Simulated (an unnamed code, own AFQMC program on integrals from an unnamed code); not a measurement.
# The arsenic atom (quartet): AFQMC on the coupled-cluster ladder, aug-cc-pVDZ, part 2 of 2

unnamed code, Gaussian basis, and an in-house AFQMC program on its integrals; all values are calculated; aug-cc-pVDZ, frozen cores. Earlier steps stand in the parts before.

### Step 14. Phaseless AFQMC, CISD trial on UHF

It reads the integrals that the CCSD(T) run on this determinant wrote.

Started as:

```console
afqmc ham --method phaseless --trial cisd --walkers 4000 --populations 20 --least-time 60 --time-step 0.005 --steps-per-block 50 --equilibration-blocks 28 --max-blocks 4000 --target-error 8e-05 --factor-cut 1e-05 --start spin_pure --seed 5506 --release-times 0.24,0.5,1,1.5 --release-step 0.02 --release-every 3 --taylor-order 6
```

The program printed:

```text
orbitals 22  electrons 4 1  factors 127 of 239
reference energy -2234.16833098 Eh
CCSD correlation -0.07233260 Eh in 8 cycles, weight of the determinant in the CISD state 0.9478
energy of the start -2234.240666 Eh
 block  time / (1/Eh)  mean weight  energy / Eh
     1     0.250  0.9998  -2234.240599
     2     0.500  1.0001  -2234.240771
     3     0.750  1.0001  -2234.241003
     4     1.000  1.0000  -2234.241255
     5     1.250  1.0001  -2234.241407
     6     1.500  0.9999  -2234.241598
     7     1.750  0.9999  -2234.241741
     8     2.000  1.0000  -2234.241813
     9     2.250  1.0000  -2234.241833
    10     2.500  1.0000  -2234.242004
    11     2.750  0.9999  -2234.242092
    12     3.000  0.9999  -2234.242035
    13     3.250  1.0000  -2234.242083
    14     3.500  0.9999  -2234.242055
    15     3.750  1.0001  -2234.242099
    16     4.000  1.0000  -2234.242106
    17     4.250  1.0000  -2234.242021
    18     4.500  1.0000  -2234.242028
    19     4.750  0.9999  -2234.242015
    20     5.000  0.9999  -2234.242025
    21     5.250  0.9999  -2234.242152
    22     5.500  0.9999  -2234.242128
    23     5.750  1.0000  -2234.242210
    24     6.000  1.0000  -2234.242130
    25     6.250  0.9999  -2234.242177
    26     6.500  0.9999  -2234.242220
    27     6.750  1.0000  -2234.242155
    28     7.000  1.0000  -2234.242182
    29     7.250  1.0001  -2234.242219
    30     7.500  1.0000  -2234.242113
    31     7.750  1.0002  -2234.242100
    32     8.000  0.9999  -2234.242192
    33     8.250  0.9999  -2234.242122
    34     8.500  1.0000  -2234.242141
    35     8.750  0.9999  -2234.242179
    36     9.000  1.0000  -2234.242152
    37     9.250  0.9999  -2234.242158
    38     9.500  0.9999  -2234.242153
    39     9.750  1.0001  -2234.242304
    40    10.000  1.0000  -2234.242259
    41    10.250  1.0000  -2234.242210
    42    10.500  1.0000  -2234.242173
    43    10.750  1.0000  -2234.242122
    44    11.000  1.0002  -2234.242103
    45    11.250  1.0001  -2234.242039
    46    11.500  1.0000  -2234.241977
    47    11.750  1.0000  -2234.242099
    48    12.000  0.9999  -2234.242096
    49    12.250  1.0000  -2234.242061
    50    12.500  0.9998  -2234.242150
    51    12.750  0.9999  -2234.242038
    52    13.000  1.0000  -2234.242058
    53    13.250  0.9999  -2234.242118
    54    13.500  1.0000  -2234.242186
    55    13.750  0.9999  -2234.242140
    56    14.000  1.0001  -2234.242139
    57    14.250  1.0000  -2234.242218
    58    14.500  1.0000  -2234.242281
    59    14.750  1.0001  -2234.242207
    60    15.000  0.9999  -2234.242264
    61    15.250  0.9999  -2234.242284
    62    15.500  1.0001  -2234.242298
    63    15.750  0.9999  -2234.242190
    64    16.000  1.0000  -2234.242254
    65    16.250  1.0001  -2234.242187
    66    16.500  1.0000  -2234.242137
    67    16.750  1.0000  -2234.242076
    68    17.000  1.0000  -2234.242093
    69    17.250  1.0000  -2234.242170
    70    17.500  1.0000  -2234.242058
    71    17.750  1.0000  -2234.242030
    72    18.000  1.0000  -2234.242068
    73    18.250  1.0001  -2234.242110
    74    18.500  1.0001  -2234.242174
    75    18.750  0.9999  -2234.242085
    76    19.000  1.0001  -2234.242140
    77    19.250  0.9999  -2234.242180
    78    19.500  1.0000  -2234.242146
error from the spread of 20 populations
released: time / (1/Eh)  energy / Eh  error  mean overlap
  0.24  -2234.242139  0.000020  1.0018
  0.50  -2234.242143  0.000015  1.0023
  1.00  -2234.242170  0.000011  1.0025
  1.50  -2234.242180  0.000011  1.0022
energy -2234.242149 +/- 0.000021 Eh
```

Energy -60796.8261 ± 0.0006 eV. Caveats: constraint bias not in the error.

### Step 15. Phaseless AFQMC, single-determinant trial on UHF

It reads the integrals that the CCSD(T) run on this determinant wrote.

Started as:

```console
afqmc ham --method phaseless --trial hf --walkers 4000 --populations 20 --least-time 40 --time-step 0.005 --steps-per-block 20 --equilibration-blocks 112 --max-blocks 4000 --target-error 0.00042 --factor-cut 1e-05 --start spin_pure --seed 7626 --taylor-order 6
```

The program printed:

```text
orbitals 22  electrons 4 1  factors 127 of 239
reference energy -2234.16833098 Eh
CCSD correlation -0.07233260 Eh in 8 cycles, weight of the determinant in the CISD state 0.9478
energy of the start -2234.168332 Eh
 block  time / (1/Eh)  mean weight  energy / Eh
     1     0.100  1.0003  -2234.178152
     2     0.200  1.0002  -2234.186929
     3     0.300  1.0004  -2234.193969
     4     0.400  1.0005  -2234.200129
     5     0.500  1.0004  -2234.205353
     6     0.600  1.0003  -2234.209962
     7     0.700  1.0003  -2234.214387
     8     0.800  1.0003  -2234.217758
     9     0.900  1.0001  -2234.220947
    10     1.000  1.0001  -2234.222780
    11     1.100  1.0001  -2234.225203
    16     1.600  1.0002  -2234.233613
    21     2.100  1.0000  -2234.238507
    26     2.600  1.0000  -2234.238976
    31     3.100  1.0000  -2234.240151
    36     3.600  1.0001  -2234.241849
    41     4.100  1.0000  -2234.240701
    46     4.600  0.9999  -2234.240607
    51     5.100  1.0000  -2234.240512
    56     5.600  0.9999  -2234.239853
    61     6.100  1.0000  -2234.239890
    66     6.600  1.0001  -2234.241967
    71     7.100  1.0000  -2234.243364
    76     7.600  1.0001  -2234.243287
    81     8.100  1.0001  -2234.244337
    86     8.600  1.0000  -2234.242363
    91     9.100  1.0001  -2234.242214
    96     9.600  1.0000  -2234.242176
   101    10.100  0.9999  -2234.241620
   106    10.600  0.9999  -2234.241909
   111    11.100  1.0000  -2234.241363
   116    11.600  0.9999  -2234.240408
   121    12.100  1.0001  -2234.242218
   126    12.600  1.0000  -2234.240655
   131    13.100  0.9998  -2234.242708
   136    13.600  1.0000  -2234.242392
   141    14.100  1.0000  -2234.244271
   146    14.600  1.0000  -2234.242223
   151    15.100  0.9999  -2234.242236
   156    15.600  1.0000  -2234.242148
   161    16.100  0.9999  -2234.239417
   166    16.600  0.9999  -2234.241215
   171    17.100  0.9998  -2234.240750
   176    17.600  1.0000  -2234.240040
   181    18.100  0.9999  -2234.238846
   186    18.600  1.0001  -2234.241822
   191    19.100  1.0000  -2234.241940
   196    19.600  1.0001  -2234.243195
   201    20.100  1.0001  -2234.242895
   206    20.600  1.0000  -2234.242177
   211    21.100  1.0000  -2234.241271
   216    21.600  1.0000  -2234.241106
   221    22.100  1.0001  -2234.241382
error from the spread of 20 populations
energy -2234.241571 +/- 0.000411 Eh
```

Hardware: 1 × NVIDIA H100 80GB HBM3 with 2 threads of AMD EPYC 7R13 (Zen 3), shared host.

Energy -60796.8104 ± 0.0112 eV. Caveats: constraint bias not in the error.

### Step 16. Free-projection AFQMC, CISD trial on UHF

It reads the integrals that the CCSD(T) run on this determinant wrote.

Started as:

```console
afqmc ham --method free --trial cisd --walkers 4000 --time-step 0.03 --max-blocks 4000 --target-error 0.00017 --factor-cut 1e-05 --seed 816 --times 0,0.3,0.6,1.2,1.8,2.4,3.6,4.8,6 --taylor-order 8
```

The program printed:

```text
orbitals 22  electrons 4 1  factors 127 of 239
reference energy -2234.16833098 Eh
CCSD correlation -0.07233260 Eh in 8 cycles, weight of the determinant in the CISD state 0.9478
repeat  energy at the last time / Eh  error
    10  -2234.242178  0.000028
    20  -2234.242166  0.000017
    30  -2234.242177  0.000013
time / (1/Eh)  energy / Eh  error  mean overlap
  0.00  -2234.240665  0.000002  1.0552
  0.30  -2234.241407  0.000004  1.0550
  0.60  -2234.241776  0.000006  1.0546
  1.20  -2234.242066  0.000009  1.0545
  1.80  -2234.242141  0.000007  1.0560
  2.40  -2234.242184  0.000008  1.0558
  3.60  -2234.242195  0.000007  1.0583
  4.80  -2234.242206  0.000010  1.0592
  6.00  -2234.242178  0.000013  1.0646
energy -2234.242178 +/- 0.000013 Eh
```

Hardware: 1 × NVIDIA H100 80GB HBM3 with 2 threads of AMD EPYC 7R13 (Zen 3), shared host.

Energy -60796.8269 ± 0.0003 eV. Caveats: remainder of the start not in the error.

### Step 17. All levels side by side

The full CI on restricted orbitals is not used as the yardstick for these unrestricted rows.

On the UHF determinant, counted from CCSDTQ (a yardstick, not exact):

```tsv
level	energy (eV)	from CCSDTQ (kJ/mol)	statistical error (kJ/mol)
HF	-60794.8174	+193.9	
MP2	-60796.3725	+43.9	
CCSD	-60796.7857	+4.0	
CCSD(T)	-60796.8171	+1.0	
CCSDT(Q)	-60796.8268	+0.1	
CCSDTQ	-60796.8274	0.0	
Phaseless AFQMC, CISD trial, step 0.005, 4000 walkers	-60796.8261	+0.1	0.1
Phaseless AFQMC, single-determinant trial, step 0.005, 4000 walkers	-60796.8104	+1.6	1.1
Free-projection AFQMC, CISD trial, step 0.03, 4000 walkers	-60796.8269	0.0	0.0
```

The functionals' totals stand on their own zeros and serve differences with other points: PBE -60829.573 eV; r2SCAN -60838.496 eV; PBE0 -60831.451 eV; B3LYP -60839.873 eV; wB97M-V -60835.528 eV; B2PLYP -60827.548 eV.

### Step 18. Results

What follows sums up all 2 parts.

```
                                                    quantity              value
                                  CCSD(T) on UHF from CCSDTQ        +1.0 kJ/mol
              Phaseless AFQMC, CISD trial on UHF from CCSDTQ  +0.1 ± 0.1 kJ/mol
Phaseless AFQMC, single-determinant trial on UHF from CCSDTQ  +1.6 ± 1.1 kJ/mol
        Free-projection AFQMC, CISD trial on UHF from CCSDTQ   0.0 ± 0.0 kJ/mol
```

In words: On UHF the phaseless walk with the CISD trial lies +0.1 kJ/mol from CCSDTQ, within three error bars. Free projection has no constraint; at the last time it gives 0.0 ± 0.0 kJ/mol, and from a start that isn't spin pure other spins can mix in. Error bars are statistical and leave out the constraint, the time step and what remains of the start.
